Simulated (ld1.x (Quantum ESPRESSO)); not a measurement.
# Bi: generating and testing a TM potential, part 2 of 2

Task: generate the file, and judge it by its errors in other configurations, its logarithmic derivatives, its ghosts and its cutoff.

ld1.x (Quantum ESPRESSO) 7.5; LDA (PW92), scalar-relativistic. Earlier steps stand in the parts before.

## 3. Testing the new file in other configurations

Input file Bi.test.in:

```
 &input
   title='Bi', zed=83., rel=1, dft='PW', iswitch=2,
   config='[Xe] 4f14 5d10 6s2 6p3 6d-2'
 /
 &test
   file_pseudo='Bi.UPF', nconf=10,
   configts(1)='6s2 6p3',
   configts(2)='6s2 6p2',
   configts(3)='6s2 6p1',
   configts(4)='6s2 6p0',
   configts(5)='6s2 6p3.3',
   configts(6)='6s1 6p4',
   configts(7)='6s0 6p5',
   configts(8)='6s1 6p3',
   configts(9)='6s2 6p3', lsdts(9)=1,
   configts(10)='6s2 6p2', lsdts(10)=1
 /
```

Command:

```
$ ld1.x < Bi.test.in > Bi.test.out
```

Bi.test.out, the pseudopotential blocks:

```text
     ---------------------- Testing the pseudopotential ----------------------

     Bi
     scalar relativistic calculation

     atomic number is 83.00   valence charge is  5.00
     dft =PW   lsd =0 sic =0 latt =0  beta=0.20 tr2=1.0E-14
     mesh =1283 r(mesh) = 100.09897 xmin = -7.00 dx = 0.01250

     n l     nl             e AE (Ry)        e PS (Ry)    De AE-PS (Ry)
     1 0     6S   1( 2.00)       -1.08471       -1.08471       -0.00001
     2 1     6P   1( 3.00)       -0.35049       -0.35049        0.00000

     eps = 1.7E-15  iter = 13

     Etot =  -43038.617659 Ry,  -21519.308829 Ha, -585570.224303 eV
     Etotps =   -10.905281 Ry,      -5.452640 Ha,    -148.373902 eV

     Ekin =       3.227385 Ry,       1.613693 Ha,      43.910810 eV
     Encl =     -20.532258 Ry,     -10.266129 Ha,    -279.355598 eV
     Ehrt =       8.412419 Ry,       4.206210 Ha,     114.456792 eV
     Ecxc =      -2.401982 Ry,      -1.200991 Ha,     -32.680635 eV
     Epseu=       0.389155 Ry,       0.194578 Ha,       5.294729 eV

     ---------------------- End of pseudopotential test ----------------------

     ---------------------- Testing the pseudopotential ----------------------

     Bi
     scalar relativistic calculation

     atomic number is 83.00   valence charge is  5.00
     dft =PW   lsd =0 sic =0 latt =0  beta=0.20 tr2=1.0E-14
     mesh =1283 r(mesh) = 100.09897 xmin = -7.00 dx = 0.01250

     n l     nl             e AE (Ry)        e PS (Ry)    De AE-PS (Ry)
     1 0     6S   1( 2.00)       -1.65013       -1.64963       -0.00050
     2 1     6P   1( 2.00)       -0.86086       -0.85957       -0.00129

     eps = 4.2E-16  iter = 17

     Etot =  -43038.018809 Ry,  -21519.009405 Ha, -585562.076538 eV
     Etotps =   -10.306672 Ry,      -5.153336 Ha,    -140.229423 eV
     dEtot_ae =       0.598850 Ry
     dEtot_ps =       0.598608 Ry,   Delta E=       0.000241 Ry

     Ekin =       2.891502 Ry,       1.445751 Ha,      39.340890 eV
     Encl =     -17.437718 Ry,      -8.718859 Ha,    -237.252235 eV
     Ehrt =       5.881417 Ry,       2.940709 Ha,      80.020759 eV
     Ecxc =      -1.956737 Ry,      -0.978368 Ha,     -26.622759 eV
     Epseu=       0.314862 Ry,       0.157431 Ha,       4.283922 eV

     ---------------------- End of pseudopotential test ----------------------

     ---------------------- Testing the pseudopotential ----------------------

     Bi
     scalar relativistic calculation

     atomic number is 83.00   valence charge is  5.00
     dft =PW   lsd =0 sic =0 latt =0  beta=0.20 tr2=1.0E-14
     mesh =1283 r(mesh) = 100.09897 xmin = -7.00 dx = 0.01250

     n l     nl             e AE (Ry)        e PS (Ry)    De AE-PS (Ry)
     1 0     6S   1( 2.00)       -2.28721       -2.28420       -0.00301
     2 1     6P   1( 1.00)       -1.43640       -1.43155       -0.00485

     eps = 6.9E-15  iter = 12

     Etot =  -43036.875206 Ry,  -21518.437603 Ha, -585546.517025 eV
     Etotps =    -9.165308 Ry,      -4.582654 Ha,    -124.700373 eV
     dEtot_ae =       1.742453 Ry
     dEtot_ps =       1.739972 Ry,   Delta E=       0.002480 Ry

     Ekin =       2.347451 Ry,       1.173726 Ha,      31.938698 eV
     Encl =     -13.844452 Ry,      -6.922226 Ha,    -188.363371 eV
     Ehrt =       3.608681 Ry,       1.804340 Ha,      49.098605 eV
     Ecxc =      -1.462946 Ry,      -0.731473 Ha,     -19.904397 eV
     Epseu=       0.185958 Ry,       0.092979 Ha,       2.530092 eV

     ---------------------- End of pseudopotential test ----------------------

     ---------------------- Testing the pseudopotential ----------------------

     Bi
     scalar relativistic calculation

     atomic number is 83.00   valence charge is  5.00
     dft =PW   lsd =0 sic =0 latt =0  beta=0.20 tr2=1.0E-14
     mesh =1283 r(mesh) = 100.09897 xmin = -7.00 dx = 0.01250

     n l     nl             e AE (Ry)        e PS (Ry)    De AE-PS (Ry)
     1 0     6S   1( 2.00)       -2.97491       -2.96351       -0.01140  !
     2 1     6P   1( 0.00)       -2.05624       -2.04118       -0.01506  !

     eps = 2.5E-15  iter = 10

     Etot =  -43035.132585 Ry,  -21517.566292 Ha, -585522.807458 eV
     Etotps =    -7.430843 Ry,      -3.715421 Ha,    -101.101764 eV
     dEtot_ae =       3.485074 Ry
     dEtot_ps =       3.474438 Ry,   Delta E=       0.010636 Ry

     Ekin =       1.607774 Ry,       0.803887 Ha,      21.874880 eV
     Encl =      -9.871222 Ry,      -4.935611 Ha,    -134.304821 eV
     Ehrt =       1.795381 Ry,       0.897691 Ha,      24.427408 eV
     Ecxc =      -0.962776 Ry,      -0.481388 Ha,     -13.099232 eV

     ---------------------- End of pseudopotential test ----------------------

     ---------------------- Testing the pseudopotential ----------------------

     Bi
     scalar relativistic calculation

     atomic number is 83.00   valence charge is  5.00
     dft =PW   lsd =0 sic =0 latt =0  beta=0.20 tr2=1.0E-14
     mesh =1283 r(mesh) = 100.09897 xmin = -7.00 dx = 0.01250

     n l     nl             e AE (Ry)        e PS (Ry)    De AE-PS (Ry)
     1 0     6S   1( 2.00)       -0.93454       -0.93450       -0.00003
     2 1     6P   1( 3.30)       -0.21480       -0.21495        0.00015

     eps = 6.2E-15  iter = 15

     Etot =  -43038.702175 Ry,  -21519.351087 Ha, -585571.374200 eV
     Etotps =   -10.989855 Ry,      -5.494927 Ha,    -149.524592 eV
     dEtot_ae =      -0.084516 Ry
     dEtot_ps =      -0.084574 Ry,   Delta E=       0.000058 Ry

     Ekin =       3.285406 Ry,       1.642703 Ha,      44.700228 eV
     Encl =     -21.333140 Ry,     -10.666570 Ha,    -290.252150 eV
     Ehrt =       9.174574 Ry,       4.587287 Ha,     124.826434 eV
     Ecxc =      -2.517926 Ry,      -1.258963 Ha,     -34.258135 eV
     Epseu=       0.401231 Ry,       0.200616 Ha,       5.459031 eV

     ---------------------- End of pseudopotential test ----------------------

     ---------------------- Testing the pseudopotential ----------------------

     Bi
     scalar relativistic calculation

     atomic number is 83.00   valence charge is  5.00
     dft =PW   lsd =0 sic =0 latt =0  beta=0.20 tr2=1.0E-14
     mesh =1283 r(mesh) = 100.09897 xmin = -7.00 dx = 0.01250

     n l     nl             e AE (Ry)        e PS (Ry)    De AE-PS (Ry)
     1 0     6S   1( 1.00)       -1.16093       -1.15916       -0.00177
     2 1     6P   1( 4.00)       -0.39865       -0.39917        0.00053

     eps = 3.7E-16  iter = 15

     Etot =  -43037.869335 Ry,  -21518.934667 Ha, -585560.042837 eV
     Etotps =   -10.157827 Ry,      -5.078914 Ha,    -138.204278 eV
     dEtot_ae =       0.748324 Ry
     dEtot_ps =       0.747454 Ry,   Delta E=       0.000870 Ry

     Ekin =       3.365524 Ry,       1.682762 Ha,      45.790286 eV
     Encl =     -19.863834 Ry,      -9.931917 Ha,    -270.261228 eV
     Ehrt =       8.106484 Ry,       4.053242 Ha,     110.294330 eV
     Ecxc =      -2.326775 Ry,      -1.163388 Ha,     -31.657391 eV
     Epseu=       0.560774 Ry,       0.280387 Ha,       7.629725 eV

     ---------------------- End of pseudopotential test ----------------------

     ---------------------- Testing the pseudopotential ----------------------

     Bi
     scalar relativistic calculation

     atomic number is 83.00   valence charge is  5.00
     dft =PW   lsd =0 sic =0 latt =0  beta=0.20 tr2=1.0E-14
     mesh =1283 r(mesh) = 100.09897 xmin = -7.00 dx = 0.01250

     n l     nl             e AE (Ry)        e PS (Ry)    De AE-PS (Ry)
     1 0     6S   1( 0.00)       -1.23152       -1.22370       -0.00782  !
     2 1     6P   1( 5.00)       -0.44326       -0.44395        0.00070

     eps = 2.6E-17  iter =  7

     Etot =  -43037.094026 Ry,  -21518.547013 Ha, -585549.494217 eV
     Etotps =    -9.387114 Ry,      -4.693557 Ha,    -127.718187 eV
     dEtot_ae =       1.523633 Ry
     dEtot_ps =       1.518167 Ry,   Delta E=       0.005466 Ry

     Ekin =       3.523739 Ry,       1.761870 Ha,      47.942917 eV
     Encl =     -19.238176 Ry,      -9.619088 Ha,    -261.748716 eV
     Ehrt =       7.855858 Ry,       3.927929 Ha,     106.884398 eV
     Ecxc =      -2.275680 Ry,      -1.137840 Ha,     -30.962200 eV
     Epseu=       0.747144 Ry,       0.373572 Ha,      10.165414 eV

     ---------------------- End of pseudopotential test ----------------------

     ---------------------- Testing the pseudopotential ----------------------

     Bi
     scalar relativistic calculation

     atomic number is 83.00   valence charge is  5.00
     dft =PW   lsd =0 sic =0 latt =0  beta=0.20 tr2=1.0E-14
     mesh =1283 r(mesh) = 100.09897 xmin = -7.00 dx = 0.01250

     n l     nl             e AE (Ry)        e PS (Ry)    De AE-PS (Ry)
     1 0     6S   1( 1.00)       -1.73025       -1.72766       -0.00259
     2 1     6P   1( 3.00)       -0.91729       -0.91663       -0.00066

     eps = 1.7E-15  iter = 10

     Etot =  -43037.217742 Ry,  -21518.608871 Ha, -585551.177471 eV
     Etotps =    -9.505878 Ry,      -4.752939 Ha,    -129.334058 eV
     dEtot_ae =       1.399916 Ry
     dEtot_ps =       1.399403 Ry,   Delta E=       0.000514 Ry

     Ekin =       3.032057 Ry,       1.516028 Ha,      41.253233 eV
     Encl =     -16.757559 Ry,      -8.378780 Ha,    -227.998206 eV
     Ehrt =       5.595146 Ry,       2.797573 Ha,      76.125843 eV
     Ecxc =      -1.872291 Ry,      -0.936145 Ha,     -25.473817 eV
     Epseu=       0.496769 Ry,       0.248385 Ha,       6.758888 eV

     ---------------------- End of pseudopotential test ----------------------

     ---------------------- Testing the pseudopotential ----------------------

     Bi
     scalar relativistic calculation

     atomic number is 83.00   valence charge is  5.00
     dft =PW   lsd =1 sic =0 latt =0  beta=0.20 tr2=1.0E-14
     mesh =1283 r(mesh) = 100.09897 xmin = -7.00 dx = 0.01250

     n l     nl             e AE (Ry)        e PS (Ry)    De AE-PS (Ry)
     1 0     6S   1( 1.00)       -1.11538       -1.12709        0.01171  !
     2 1     6P   1( 3.00)       -0.38699       -0.39086        0.00386
     1 0     6S   2( 1.00)       -1.01872       -0.98615       -0.03257  !
     2 1     6P   2( 0.00)       -0.27831       -0.26131       -0.01700  !

     eps = 2.7E-15  iter = 16

     Etot =  -43038.697543 Ry,  -21519.348771 Ha, -585571.311178 eV
     Etotps =   -11.000795 Ry,      -5.500397 Ha,    -149.673435 eV
     dEtot_ae =      -0.079884 Ry
     dEtot_ps =      -0.095514 Ry,   Delta E=       0.015630 Ry

     Ekin =       3.279636 Ry,       1.639818 Ha,      44.621716 eV
     Encl =     -20.650930 Ry,     -10.325465 Ha,    -280.970213 eV
     Ehrt =       8.492031 Ry,       4.246015 Ha,     115.539962 eV
     Ecxc =      -2.521674 Ry,      -1.260837 Ha,     -34.309121 eV
     Epseu=       0.400143 Ry,       0.200071 Ha,       5.444223 eV

     ---------------------- End of pseudopotential test ----------------------

     ---------------------- Testing the pseudopotential ----------------------

     Bi
     scalar relativistic calculation

     atomic number is 83.00   valence charge is  5.00
     dft =PW   lsd =1 sic =0 latt =0  beta=0.20 tr2=1.0E-14
     mesh =1283 r(mesh) = 100.09897 xmin = -7.00 dx = 0.01250

     n l     nl             e AE (Ry)        e PS (Ry)    De AE-PS (Ry)
     1 0     6S   1( 1.00)       -1.68035       -1.69255        0.01220  !
     2 1     6P   1( 2.00)       -0.89574       -0.90057        0.00484
     1 0     6S   2( 1.00)       -1.60410       -1.57814       -0.02596  !
     2 1     6P   2( 0.00)       -0.80759       -0.79097       -0.01663  !

     eps = 8.1E-16  iter = 10

     Etot =  -43038.062164 Ry,  -21519.031082 Ha, -585562.666413 eV
     Etotps =   -10.360537 Ry,      -5.180269 Ha,    -140.962288 eV
     dEtot_ae =       0.555495 Ry
     dEtot_ps =       0.544744 Ry,   Delta E=       0.010751 Ry

     Ekin =       2.917959 Ry,       1.458979 Ha,      39.700852 eV
     Encl =     -17.486779 Ry,      -8.743390 Ha,    -237.919751 eV
     Ehrt =       5.908263 Ry,       2.954132 Ha,      80.386016 eV
     Ecxc =      -2.020354 Ry,      -1.010177 Ha,     -27.488318 eV
     Epseu=       0.320374 Ry,       0.160187 Ha,       4.358914 eV

     ---------------------- End of pseudopotential test ----------------------
```

Excitation and ionisation energies from 6s2 6p3, with the error of the potential. Spin-polarised rows fill open shells by Hund's rule and count from the unpolarised reference. The frozen-core shift comes from a second all-electron run, not shown, with the core orbitals held at their reference shape; it is that run's ΔE less the relaxed one.

| valence configuration | charge | ΔE all-electron (eV) | error AE − PS (meV) | frozen-core shift (meV) |
| --- | --- | --- | --- | --- |
| 6s2 6p2 | +1 | 8.148 | +3.3 | +15 |
| 6s2 6p1 | +2 | 23.707 | +34 | +89 |
| 6s2 6p0 | +3 | 47.417 | +145 | +305 |
| 6s2 6p3.3 | -0.3 | -1.150 | +0.8 | 0.0 |
| 6s1 6p4 | 0 | 10.181 | +12 | +27 |
| 6s0 6p5 | 0 | 20.730 | +74 | +103 |
| 6s1 6p3 | +1 | 19.047 | +7.0 | +72 |
| 6s2 6p3 (spin-polarised) | 0 | -1.087 | +213 | +14 |
| 6s2 6p2 (spin-polarised) | +1 | 7.558 | +146 | +24 |

## 4. Does it scatter like the atom?

Taken from the files of the generation run. The phase is arctan(r·u′/u) with u = r·R, unwrapped, with energies in Ry. A pole is an energy at which the radial function vanishes at the test radius. The pseudo phase is shifted by a multiple of π to meet the all-electron one at the reference energy. Levels narrower than the energy grid can be missing from the poles. The last column is the largest difference on the grid between −1 and +1 Ry.

| channel | radius (bohr) | reference (Ry) | poles AE | poles PS | window around the reference with phases within 0.05 rad (Ry) | largest difference near zero (rad) |
| --- | --- | --- | --- | --- | --- | --- |
| s | 2.97 | -1.08 | -0.51 | -0.52, 2.82 | below 0.9 | 0.045 |
| p | 2.97 | -0.35 | 0.90 | 0.88 | below 2.6 | 0.004 |
| d | 2.97 | 0.50 | -1.96, 3.15 | 2.47 | -1.6 to 0.9 | 0.027 |

Phases (rad) along the scan:

```tsv
E (Ry)	s AE	s PS	d AE	d PS
-3.00	1.320	1.320	1.365	-1.763
-2.52	1.270	1.269	1.331	-1.779
-2.04	1.163	1.162	0.116	-1.799
-1.56	0.744	0.739	-1.784	-1.826
-1.08	-1.138	-1.138	-1.842	-1.865
-0.60	-1.541	-1.543	-1.909	-1.925
-0.12	-1.662	-1.668	-2.023	-2.033
0.36	-1.742	-1.758	-2.284	-2.285
0.84	-1.829	-1.873	-3.103	-3.130
1.32	-1.961	-2.147	-4.114	-4.191
1.80	-2.255	-3.535	-4.453	-4.528
2.28	-3.150	-4.473	-4.591	-4.672
2.76	-4.091	-4.693	-4.668	-4.768
3.24	-4.399	-4.842	-4.722	-4.859
3.72	-4.527	-5.094	-4.767	-4.984
4.20	-4.597	-6.314	-4.812	-5.250
4.68	-4.644	-7.426	-4.865	-6.146
```

## 5. Plane-wave convergence, by spherical Bessel functions

This step uses the generator's waves and projectors in a separate script. Basis: spherical Bessel functions vanishing at 20 bohr, q² up to the cutoff; potential fixed at the reference.

All-electron valence levels (Ry): 6p -0.3505, 6s -1.0847. The lowest levels of each channel (Ry) by cutoff; the last column sums, over occupied levels, occupation times the distance from the level at 400 Ry. A positive value at high cutoff is not a bound level.

```tsv
cutoff (Ry)	p #1	d #1	s #1	f #1	Σ f·Δε (mRy)
8	-0.3424	-7.7482	-0.9775	0.1093	238.6
18	-0.3500	-170.6263	-1.0145	0.1093	141.7
35	-0.3505	-236.2283	-1.0769	0.1093	15.8
50	-0.3505	-239.4742	-1.0801	0.1093	9.2
55	-0.3505	-241.0524	-1.0817	0.1093	6.1
90	-0.3505	-244.9049	-1.0837	0.1093	1.9
110	-0.3505	-245.7940	-1.0843	0.1093	0.9
140	-0.3505	-245.9443	-1.0845	0.1093	0.5
400	-0.3505	-246.1231	-1.0847	0.1093	0.0
```

The sum stays within 10 mRy from 50 Ry and within 1 mRy from 110 Ry. The sum leaves out empty levels, which can need more. Ghost test: ghost state, bound below the all-electron valence or empty levels of the same l: d at -3348.7 eV.

## 6. Summary of results

What follows sums up all 2 parts.

| quantity | value |
| --- | --- |
| cutoffs for 10 and 1 mRy, occupied levels | 50 Ry and 110 Ry |
| bound ghosts | d at -3348.68 eV |
| largest test error (AE − PS), unpolarised tests | +145 meV, for 6s2 6p0 |
| largest phase difference near zero energy, channels read | 0.045 rad |

What this shows: A bound ghost (d) makes it unfit for use: electrons can fall into a state that the atom doesn't have. The worst unpolarised test, 6s2 6p0, is off by 145 meV on 47.4 eV; by total energies transferability rates as poor. That test lies far up in energy; among those under 40 eV, nearer to bonding, the largest error is 74 meV. The potential is of middling hardness: the looser tolerance needs 50 Ry. The slowest occupied level is 6s: taken alone it needs 90 Ry to come within 1 mRy, against 12 Ry for 6p. Near zero energy the largest phase difference among the channels read is 0.04 rad, in the s channel. These are tests on the free atom; a crystal test is still owed.

Time and hardware: the calculation behind this took 2.9 s of wall time on one thread of Arm Neoverse V1. The machine was shared with other jobs, which can slow a run.
